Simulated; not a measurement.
# BGeH6P: rigid scan of one bond length, by script

How does the energy of BGeH6P change as one bond is stretched? Wanted for BGeH6P: a rigid scan of one bond length. SMILES: [BH2][GeH2][PH2].

Computed with the Python package of the program. Level of theory: r2SCAN/def2-SVP.

### Step 1. The system

Bond lengths: B1–Ge2 1.958 Å, Ge2–P3 2.280 Å, B1–H4 1.145 Å, B1–H5 1.231 Å, Ge2–H6 1.565 Å, Ge2–H7 1.568 Å, P3–H8 1.517 Å, P3–H9 1.477 Å. Angles: B1–Ge2–P3 108.2°, B1–Ge2–H6 110.1°, B1–Ge2–H7 109.7°, P3–Ge2–H6 110.2°, P3–Ge2–H7 110.0°, H6–Ge2–H7 108.6°, Ge2–B1–H4 122.0°, Ge2–B1–H5 121.1°, H4–B1–H5 116.8°, Ge2–P3–H8 91.9°, Ge2–P3–H9 94.3°, H8–P3–H9 92.7°.

bgeh6p.xyz, read by the script:

```xyz
9

B    -0.99600    0.69280   -1.23800
Ge    0.58750    0.19180   -0.20180
P     0.05870   -1.62000    1.07760
H    -1.46930   -0.01450   -2.00410
H    -1.50420    1.80800   -1.12440
H     1.03410    1.38460    0.70740
H     1.76460   -0.16400   -1.17540
H     1.33690   -1.48570    1.88440
H    -0.72380   -0.83930    2.05740
```

### Step 2. The script

scan.py

```python
"""Stretching a bond of BGeH6P, the rest held rigid."""

import dft
import matplotlib.pyplot as plt
import numpy as np

BASIS_SET = "def2-SVP"
XC = "r2SCAN"

geometry = dft.Crystal.molecule_from_extxyz("bgeh6p.xyz")

symbols = [site.symbol for site in geometry.cartesian_sites]
start = np.array([site.position_ang for site in geometry.cartesian_sites])
axis = (start[6] - start[1]) / np.linalg.norm(start[6] - start[1])
moving = [6]
lengths, energies = [1.33, 1.44, 1.57, 1.73, 1.96, 2.35, 2.82, 3.45], []
for length in lengths:
    xyz = start.copy()
    xyz[moving] += (length - np.linalg.norm(start[6] - start[1])) * axis
    point = dft.Crystal.molecule()
    for symbol, place in zip(symbols, xyz):
        point = point.atom(symbol, place.tolist())
    calc = (
        point.calculation()
        .basis(gaussian=BASIS_SET)
        .functional(XC)
    )
    report = calc.run(threads=1, backend="cpu").report
    energies.append(report["free_energy_ev"])
    print(f"r = {length:6.3f} A  E = {energies[-1]:.5f} eV  <S^2> = {abs(report['mean_field']['state']['spin_squared']):.3f}")

print("energy above the lowest point (eV):", [round(e - min(energies), 3) for e in energies])
plt.figure(figsize=(4.5, 3))
plt.plot(lengths, np.array(energies) - min(energies), "o-")
plt.xlabel("bond length (A)")
plt.ylabel("E - E(min) (eV)")
plt.tight_layout()
plt.savefig("scan.png", dpi=100)
```

### Step 3. Launch

Command:

```console
$ python scan.py
```

Log:

```text
r =  1.330 A  E = -66567.17268 eV  <S^2> = 0.000
r =  1.440 A  E = -66567.58199 eV  <S^2> = 0.000
r =  1.570 A  E = -66567.67219 eV  <S^2> = 0.000
r =  1.730 A  E = -66567.45265 eV  <S^2> = 0.000
r =  1.960 A  E = -66566.85435 eV  <S^2> = 0.000
r =  2.350 A  E = -66565.71135 eV  <S^2> = 0.000
r =  2.820 A  E = -66564.57997 eV  <S^2> = 0.000
r =  3.450 A  E = -66563.60352 eV  <S^2> = 0.000
energy above the lowest point (eV): [0.5, 0.09, 0.0, 0.22, 0.818, 1.961, 3.092, 4.069]
```

Wall time 44 s (1 thread of Arm Neoverse V1, shared host); peak memory 0.25 GiB.

### Step 4. Run by run

The 8 runs, in the order started:

```
run  distance (Å)  energy from run 3 (eV)  SCF cycles  CPU time (s)
  1          1.33                  0.4995          16           5.4
  2          1.44                  0.0902          16           5.3
  3          1.57                  0.0000          16           5.2
  4          1.73                  0.2195          16           5.3
  5          1.96                  0.8178          15             5
  6          2.35                  1.9608          17           5.4
  7          2.82                  3.0922          19           5.6
  8          3.45                  4.0687          19           5.9
```

### Step 5. What came out

| quantity | value |
| --- | --- |
| runs compared | 8 |
| range of energy | 4.069 eV |
| lowest point, distance (Å) | 1.57 |

In words: The lowest point, at 1.57, lies inside the range. The ends stand 0.5 and 4.07 eV above it. Reading the output:
- The rest of the molecule is held rigid at a force-field or estimated start geometry, and the basis set is modest; single-reference methods fail as a bond breaks.
- The orbitals are restricted, so S² is zero by construction.
